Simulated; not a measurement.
# NbAs: energy against volume, part 2 of 2

This session on NbAs sets out to follow energy and moments against volume.

DFT PBE, scalar-relativistic, plane waves, PAW. The steps go on from the part before.

## (9) V/V0 = 1.18, start: large parallel starting moments

Contents of input.yaml:

```yaml
crystal:
  lattice:
    - [0.0, 3.0716593992, 3.0716593992]
    - [3.0716593992, 0.0, 3.0716593992]
    - [3.0716593992, 3.0716593992, 0.0]
  atoms:
    - { symbol: Nb, position: [0.0, 0.0, 0.0], spin: 2.5 }
    - { symbol: As, position: [0.25, 0.25, 0.25] }
basis:
  ecutwfc: 420
kpoints:
  mp_grid: { grid: [12, 12, 12] }
hamiltonian:
  xc: pbe
scf:
  occupations: { method: gaussian, width: 0.1 }
  lower_state_search: "off"
output:
  forces: true
  stress: true
  eigenvalues: true
  populations: true
magnetization:
  spin_polarized: true
```

Started as:

```
$ dft run input.yaml --threads 1 --pin off --max-ram 2560MiB --backend cpu --events-out ev --progress --plain --runs-dir out
```

What it wrote:

```text
Warning: RAYON_NUM_THREADS=1 ignored (pool sized by the plan → 1); use --threads N
Engine: dft, aarch64-unknown-linux-gnu
Pseudopotentials: kind: paw
Pseudopotential: Nb, paw, valence charge 13, recommended cutoff 420 eV (normal), Nb.paw
Pseudopotential: As, paw, valence charge 15, recommended cutoff 420 eV (normal), As.paw
Functional definition: PBE
  parameter kappa = 0.804
  parameter beta = 0.06672455060314922
  exchange = pbe_x(kappa = kappa, mu = beta*pi^2/3)
  correlation = pbe_c(beta = beta)
Crystal: 2 atoms, lattice volume = 57.963 Å³
Basis set: ecut = 420 eV, 1139 PW (Γ), exchange–correlation on 60×60×60 points (8 copies of the dense FFT grid, shifted against one another)
Bands: 20, of which v1, the nominal top of the filled ones, is band 14 counted from 1 (13 counted from 0)
Symmetry: 24 space group operations
Space group: F-43m (ITA 216), of the structure as read, at distance tolerance 3.9e-5 Å
Magnetic group: BNS 216.74 (UNI 1576), of the structure as read, at distance tolerance 3.9e-5 Å
k-points: 72 of 1728 (time reversal used)
Non-local potential: Nb, projectors of the file, l = 0: 3, l = 1: 2, l = 2: 2, l = 3: 1
Non-local potential: As, projectors of the file, l = 0: 2, l = 1: 2, l = 2: 3, l = 3: 1
PAW form: soft (Blöchl's): semilocal exchange-correlation on the pseudo side does not see the compensation charge
PAW one-centre angular grid: Nb, 590 points (default); XC on 64 Gauss nodes
PAW one-centre angular grid: As, 590 points (default); XC on 64 Gauss nodes
Initial density: superposition of atomic densities (chi_scale 0.1, normalization cell)
Starting moments: Σ|m| = 2.5 μB on 1 of 2 sites
Initial wavefunctions: pseudopotential atomic-orbital guess
Functional: x = pbe(κ = 0.804, μ = 0.2195149727645171), c = pbe(β = 0.06672455060314922)
SCF iter   1: F=—  HF=-9408.370432 eV  |F-HF|=—  |Δ(HF+E_count)|=         —  Δρ=7.18e-2 (↑7.18e-2 ↓3.73e-2)  dr2=4.93e0  dr2_m=1.19e0  M=1.313 μB ∫|m|=1.416 μB  β_m=0.30  ethr=3.10e-3  ⟨swp⟩=5.8  Hψ=13937  notcnv=0
preconditioner: auto → Kerker (q_TF=auto, 2.417 Å⁻¹)  [metal: Δε(μ)=0.019 eV  Ē_g=7.767 eV  σ=0.100 eV  W_gap=0.11  n_scr=14 (ndim 8)  ℏωp=15.4 eV  f_vac=0.002  D(μ)=2.95/eV (n_scr^D=26)]
spin=Collinear: Kerker preconditioning applied to the charge; magnetization (m = ρ↑ − ρ↓) channel mixes plain (no charge-response kernel on spin).
SCF iter   2: F=—  HF=-9407.784408 eV  |F-HF|=—  |Δ(HF+E_count)|=   5.86e-1  Δρ=4.54e-2 (↑4.54e-2 ↓2.82e-2)  dr2=1.88e0  dr2_m=5.35e-1  M=1.373 μB ∫|m|=1.501 μB  β_m=0.30  ethr=3.10e-3  ⟨swp⟩=2.1  Hψ=4820  notcnv=0  defer=132
SCF iter   3: F=—  HF=-9407.475941 eV  |F-HF|=—  |Δ(HF+E_count)|=   3.08e-1  Δρ=2.31e-2 (↑1.48e-2 ↓2.31e-2)  dr2=1.13e-1  dr2_m=1.70e-1  M=1.623 μB ∫|m|=1.789 μB  β_m=0.30  ethr=3.10e-3  ⟨swp⟩=2.8  Hψ=4596  notcnv=0  defer=132
SCF iter   4: F=—  HF=-9407.535215 eV  |F-HF|=—  |Δ(HF+E_count)|=   5.93e-2  Δρ=1.79e-2 (↑1.79e-2 ↓1.38e-2)  dr2=1.27e-1  dr2_m=1.21e-1  M=1.497 μB ∫|m|=1.656 μB  β_m=0.30  ethr=4.03e-4  ⟨swp⟩=2.0  Hψ=6167  notcnv=0  defer=143
SCF iter   5: F=—  HF=-9407.536868 eV  |F-HF|=—  |Δ(HF+E_count)|=   1.65e-3  Δρ=1.02e-2 (↑9.95e-3 ↓1.02e-2)  dr2=7.62e-3  dr2_m=5.25e-2  M=1.545 μB ∫|m|=1.715 μB  β_m=1.00  ethr=4.03e-4  ⟨swp⟩=2.0  Hψ=4067  notcnv=0  defer=143
SCF iter   6: F=—  HF=-9407.566727 eV  |F-HF|=—  |Δ(HF+E_count)|=   2.99e-2  Δρ=2.19e-3 (↑2.19e-3 ↓9.40e-4)  dr2=3.97e-3  dr2_m=9.18e-4  M=1.524 μB ∫|m|=1.706 μB  β_m=0.30  ethr=2.72e-5  ⟨swp⟩=2.0  Hψ=5773  notcnv=0  defer=143
SCF iter   7: F=—  HF=-9407.566424 eV  |F-HF|=—  |Δ(HF+E_count)|=   3.03e-4  Δρ=1.13e-3 (↑1.13e-3 ↓8.30e-4)  dr2=2.47e-4  dr2_m=4.50e-4  M=1.527 μB ∫|m|=1.710 μB  β_m=1.00  ethr=1.42e-5  ⟨swp⟩=2.3  Hψ=3686  notcnv=0  defer=143
SCF iter   8: F=—  HF=-9407.566138 eV  |F-HF|=—  |Δ(HF+E_count)|=   2.86e-4  Δρ=3.75e-4 (↑3.75e-4 ↓2.13e-4)  dr2=1.00e-4  dr2_m=2.11e-5  M=1.530 μB ∫|m|=1.712 μB  β_m=1.00  ethr=8.82e-7  ⟨swp⟩=2.0  Hψ=4842  notcnv=0  defer=143
SCF iter   9: F=—  HF=-9407.566109 eV  |F-HF|=—  |Δ(HF+E_count)|=   2.86e-5  Δρ=2.33e-4 (↑2.33e-4 ↓1.59e-4)  dr2=4.66e-5  dr2_m=2.96e-6  M=1.529 μB ∫|m|=1.711 μB  β_m=0.30  ethr=3.58e-7  ⟨swp⟩=2.5  Hψ=4733  notcnv=0  defer=143
SCF iter  10: F=—  HF=-9407.566141 eV  |F-HF|=—  |Δ(HF+E_count)|=   3.21e-5  Δρ=1.33e-4 (↑1.24e-4 ↓1.33e-4)  dr2=3.17e-6  dr2_m=6.78e-6  M=1.525 μB ∫|m|=1.707 μB  β_m=0.30  ethr=1.66e-7  ⟨swp⟩=2.0  Hψ=4863  notcnv=0  defer=143
SCF iter  11: F=—  HF=-9407.566150 eV  |F-HF|=—  |Δ(HF+E_count)|=   8.50e-6  Δρ=1.58e-4 (↑1.58e-4 ↓1.37e-4)  dr2=4.62e-6  dr2_m=9.84e-6  M=1.523 μB ∫|m|=1.704 μB  β_m=0.30  ethr=1.13e-8  ⟨swp⟩=2.0  Hψ=4795  notcnv=0  defer=143
SCF iter  12: F=—  HF=-9407.566163 eV  |F-HF|=—  |Δ(HF+E_count)|=   1.28e-5  Δρ=1.42e-4 (↑1.21e-4 ↓1.42e-4)  dr2=1.29e-6  dr2_m=9.03e-6  M=1.521 μB ∫|m|=1.701 μB  β_m=0.30  ethr=1.13e-8  ⟨swp⟩=2.0  Hψ=4775  notcnv=0  defer=143
SCF iter  13: F=—  HF=-9407.566174 eV  |F-HF|=—  |Δ(HF+E_count)|=   1.16e-5  Δρ=1.51e-4 (↑1.51e-4 ↓1.35e-4)  dr2=1.02e-6  dr2_m=1.08e-5  M=1.518 μB ∫|m|=1.698 μB  β_m=0.30  ethr=4.60e-9  ⟨swp⟩=2.0  Hψ=4793  notcnv=0  defer=143
SCF iter  14: F=—  HF=-9407.566185 eV  |F-HF|=—  |Δ(HF+E_count)|=   1.04e-5  Δρ=1.49e-4 (↑1.49e-4 ↓1.29e-4)  dr2=9.88e-7  dr2_m=1.02e-5  M=1.517 μB ∫|m|=1.696 μB  β_m=0.30  ethr=3.64e-9  ⟨swp⟩=2.0  Hψ=4659  notcnv=0  defer=143
SCF iter  15: F=—  HF=-9407.566188 eV  |F-HF|=—  |Δ(HF+E_count)|=   2.80e-6  Δρ=1.29e-4 (↑1.29e-4 ↓1.26e-4)  dr2=7.43e-8  dr2_m=8.63e-6  M=1.515 μB ∫|m|=1.694 μB  β_m=0.30  ethr=3.53e-9  ⟨swp⟩=2.0  Hψ=4325  notcnv=0  defer=143
SCF iter  16: F=—  HF=-9407.566194 eV  |F-HF|=—  |Δ(HF+E_count)|=   6.90e-6  Δρ=1.19e-4 (↑1.19e-4 ↓1.19e-4)  dr2=2.22e-8  dr2_m=7.48e-6  M=1.514 μB ∫|m|=1.692 μB  β_m=0.30  ethr=2.65e-10  ⟨swp⟩=2.4  Hψ=4859  notcnv=0  defer=143
SCF iter  17: F=—  HF=-9407.566200 eV  |F-HF|=—  |Δ(HF+E_count)|=   5.65e-6  Δρ=1.11e-4 (↑1.08e-4 ↓1.11e-4)  dr2=5.10e-8  dr2_m=6.34e-6  M=1.512 μB ∫|m|=1.691 μB  β_m=0.30  ethr=7.93e-11  ⟨swp⟩=3.0  Hψ=5190  notcnv=0  defer=143
SCF iter  18: F=—  HF=-9407.566205 eV  |F-HF|=—  |Δ(HF+E_count)|=   4.74e-6  Δρ=1.17e-4 (↑1.17e-4 ↓9.99e-5)  dr2=7.87e-7  dr2_m=6.14e-6  M=1.511 μB ∫|m|=1.689 μB  β_m=0.30  ethr=7.93e-11  ⟨swp⟩=2.9  Hψ=5248  notcnv=0  defer=143
SCF iter  19: F=—  HF=-9407.566209 eV  |F-HF|=—  |Δ(HF+E_count)|=   3.85e-6  Δρ=9.52e-5 (↑8.95e-5 ↓9.52e-5)  dr2=9.82e-8  dr2_m=4.51e-6  M=1.510 μB ∫|m|=1.688 μB  β_m=0.30  ethr=7.93e-11  ⟨swp⟩=6.6  Hψ=12582  notcnv=0
Mixer restart at iter 19: flushing history
spin-set hold released at iteration 19 (site moments' squared step at or under half its running peak, from the soft ceiling on): the magnetisation degrees of freedom join the quasi-Newton model from the next iteration; the mixer history was flushed
SCF iter  20: F=—  HF=-9407.566212 eV  |F-HF|=—  |Δ(HF+E_count)|=   3.03e-6  Δρ=8.92e-5 (↑8.92e-5 ↓8.58e-5)  dr2=3.26e-8  dr2_m=4.06e-6  M=1.509 μB ∫|m|=1.686 μB  β_m=0.47  ethr=7.93e-11  ⟨swp⟩=4.2  Hψ=8331  notcnv=0
SCF iter  21: F=—  HF=-9407.566221 eV  |F-HF|=—  |Δ(HF+E_count)|=   8.81e-6  Δρ=6.55e-5 (↑6.55e-5 ↓5.83e-5)  dr2=5.50e-7  dr2_m=1.92e-6  M=1.505 μB ∫|m|=1.682 μB  β_m=0.81  ethr=7.93e-11  ⟨swp⟩=6.4  Hψ=12285  notcnv=0
SCF iter  22: F=—  HF=-9407.566227 eV  |F-HF|=—  |Δ(HF+E_count)|=   6.35e-6  Δρ=3.02e-5 (↑3.02e-5 ↓1.92e-5)  dr2=8.57e-7  dr2_m=2.21e-7  M=1.499 μB ∫|m|=1.675 μB  β_m=0.91  ethr=7.93e-11  ⟨swp⟩=3.4  Hψ=6116  notcnv=0
SCF iter  23: F=—  HF=-9407.566228 eV  |F-HF|=—  |Δ(HF+E_count)|=   6.61e-7  Δρ=6.88e-6 (↑6.24e-6 ↓6.88e-6)  dr2=2.37e-7  dr2_m=3.98e-10  M=1.497 μB ∫|m|=1.672 μB  β_m=0.86  ethr=7.93e-11  ⟨swp⟩=3.0  Hψ=5501  notcnv=0
iter 24 did not close the SCF: its close was put off for a magnetic moment that had not settled (scf_convergence_deferred on its scf_iter line)
SCF iter  24: F=-9407.566228 eV  HF=-9407.566228 eV  |F-HF|=1.59e-8  |Δ(HF+E_count)|=   6.68e-8  Δρ=5.17e-6 (↑5.17e-6 ↓4.80e-6)  dr2=4.45e-8  dr2_m=6.59e-9  M=1.497 μB ∫|m|=1.671 μB  β_m=0.93  ethr=7.93e-11  ⟨swp⟩=3.6  Hψ=11059  notcnv=0
SCF iter  25: F=-9407.566228 eV  HF=-9407.566228 eV  |F-HF|=2.82e-9  |Δ(HF+E_count)|=   3.72e-8  Δρ=1.22e-6 (↑1.22e-6 ↓9.28e-7)  dr2=3.45e-9  dr2_m=8.13e-11  M=1.497 μB ∫|m|=1.672 μB  ethr=7.93e-11  ⟨swp⟩=1.8  Hψ=9138  notcnv=0
SCF 1 converged in 25 iterations: F = -9407.566228 eV  dr2 = 3.45e-9
SCF converged after 25 iterations
Magnetization: 1.4971 μB (14.7485 up, 13.2515 down)
Absolute magnetization: 1.6674 μB (∫|ρ↑−ρ↓|, with the PAW one-centre terms)
Spin contamination: 0.0214 ħ² per cell (⟨S²⟩ above its minimum at these occupations)
Per-site moments (μB) at R_I (Å): [(1.071037154573823, 1.0973057169856841), (-0.06936215497676727, 1.0973057169856841)]
Free energy (F): -9407.566228 eV
Harris-Foulkes:  -9407.566228 eV  (|F-HF|=2.82e-9)
Internal energy: -9407.548725 eV  (E = F + TS)
E sigma→0 (E₀):  -9407.557476 eV
Entropy (-TS):   -0.017503 eV (-8.751 meV/atom)
Fermi energy:    8.310948 eV
--- Per-component energies (eV) ---
  E_band       = -454.604162
  E_kinetic    = 490.753341
  E_local      = -3178.426855  (includes V_loc(G=0)·N_el)
  E_nonlocal   = -548.395525
  E_hartree    = 1472.547216
  E_xc         = -250.779880
  E_vxc        = -286.890269  (∫ρ·V_xc dr)
  E_paw        = -4909.606227  (= ΣΔE_a)
  E_vpaw       = 123.260434  (= ΣTr[D̂ρ^β])
  E_aug_tail   = 0.000017  (compensation charges beyond the density's cutoff)
  E_ewald      = -2483.640812
  E_smearing   = -0.017503  (= −TS)
  E_closure    = 0.000000  (closes the sum)
  Σ components = -9407.566228   (vs F -9407.566228, Δ=0.00e0)
--- Forces (eV/Å), atoms counted from 1 ---
  atom   1  Nb     0.00000000    -0.00000000    -0.00000000
  atom   2  As    -0.00000000     0.00000000     0.00000000
  max |Σ_I F_I| component: 3.90e-16 eV/Å
--- Stress (GPa, compression-positive) ---
       -8.497363       0.000000      -0.000000
        0.000000      -8.497363       0.000000
       -0.000000      -0.000000      -8.497363
  P = ⅓ Tr σ = -8.4974 GPa (-84.974 kbar)
--- Band table (eV; the first three rows and the last of 144) ---
  k-point 0 ↑: bands = ["-47.4161", "-26.7332", "-26.7332", "-26.7332", "-26.7155", "-26.7155", "-23.5120", "-23.5120", "-23.5120", "-2.6826", "5.3486", "5.3486", "5.3486", "7.9777", "7.9777", "9.9467", "12.8930", "12.8930", "12.8930", "15.2607"]
  k-point 1 ↑: bands = ["-47.4160", "-26.7331", "-26.7331", "-26.7327", "-26.7155", "-26.7155", "-23.5146", "-23.5125", "-23.5125", "-2.6421", "5.2546", "5.3758", "5.3758", "7.9616", "7.9616", "10.1394", "12.5726", "12.8021", "12.8021", "15.1082"]
  k-point 2 ↑: bands = ["-47.4158", "-26.7327", "-26.7327", "-26.7312", "-26.7155", "-26.7155", "-23.5216", "-23.5137", "-23.5137", "-2.5296", "5.0410", "5.4466", "5.4466", "7.9369", "7.9369", "10.5255", "11.8878", "12.5243", "12.5243", "14.8327"]
  k-point 71 ↓: bands = ["-46.6134", "-26.7429", "-26.7426", "-26.7387", "-26.7309", "-26.7305", "-22.6277", "-22.6135", "-22.6089", "-1.8661", "5.3424", "5.5535", "6.5989", "7.9964", "8.9691", "9.8519", "10.2245", "11.3367", "15.4786", "16.0699"]
--- Löwdin populations: 2 sites ---
  site symbol       q [e]    m [muB]
     0     Nb     12.5750     1.6610
     1     As     15.3397    -0.1802
  spilling = 0.003046 (of n_electrons = 28.000000)
```

Wall time 44 s (1 thread of Arm Neoverse V1, shared host); peak memory 0.42 GiB.

Result: -4703.7787 eV/atom at zero smearing, pressure -8.50 GPa and no gap on the mesh. Site moments in spheres: Nb +1.07, As -0.07 μB; cell moment 1.50 μB.

## (10) What the volume changes

The cell is scaled evenly at fixed fractional positions; V0 is the volume of the base cell. Start: large parallel starting moments. The moments by site are integrated in spheres around the atoms, sized by the neighbour distance.

| V/V0 | energy above the lowest (meV/atom) | pressure (GPa) | cell moment (μB) | site moments (μB) |
| --- | --- | --- | --- | --- |
| 0.80 | 416 | 32.9 | 0.00 | none over 0.05 |
| 0.86 | 180 | 19.2 | 0.00 | none over 0.05 |
| 0.92 | 52.3 | 9.3 | 0.00 | none over 0.05 |
| 0.96 | 12.1 | 4.2 | 0.00 | none over 0.05 |
| 1.00 | 0.00 | 0.0 | 0.00 | none over 0.05 |
| 1.04 | 10.6 | -2.6 | 0.71 | Nb +0.49 |
| 1.10 | 48.5 | -5.6 | 1.17 | Nb +0.82 |
| 1.18 | 137 | -8.5 | 1.50 | Nb +1.07, As -0.07 |

## (11) Summary of results

This closing draws on all 2 parts.

| quantity | value |
| --- | --- |
| lowest point, start “large parallel starting moments” | V/V0 = 1.00 |

In words: For the start “large parallel starting moments” the lowest point lies at V/V0 = 1.00. The pressure passes through zero near V/V0 = 1.000, about 24.57 Å³/atom. The moments vanish at V/V0 = 1.00 and below and stand from 1.04 up, reaching 1.07 μB: expansion narrows the bands and favours magnetism.
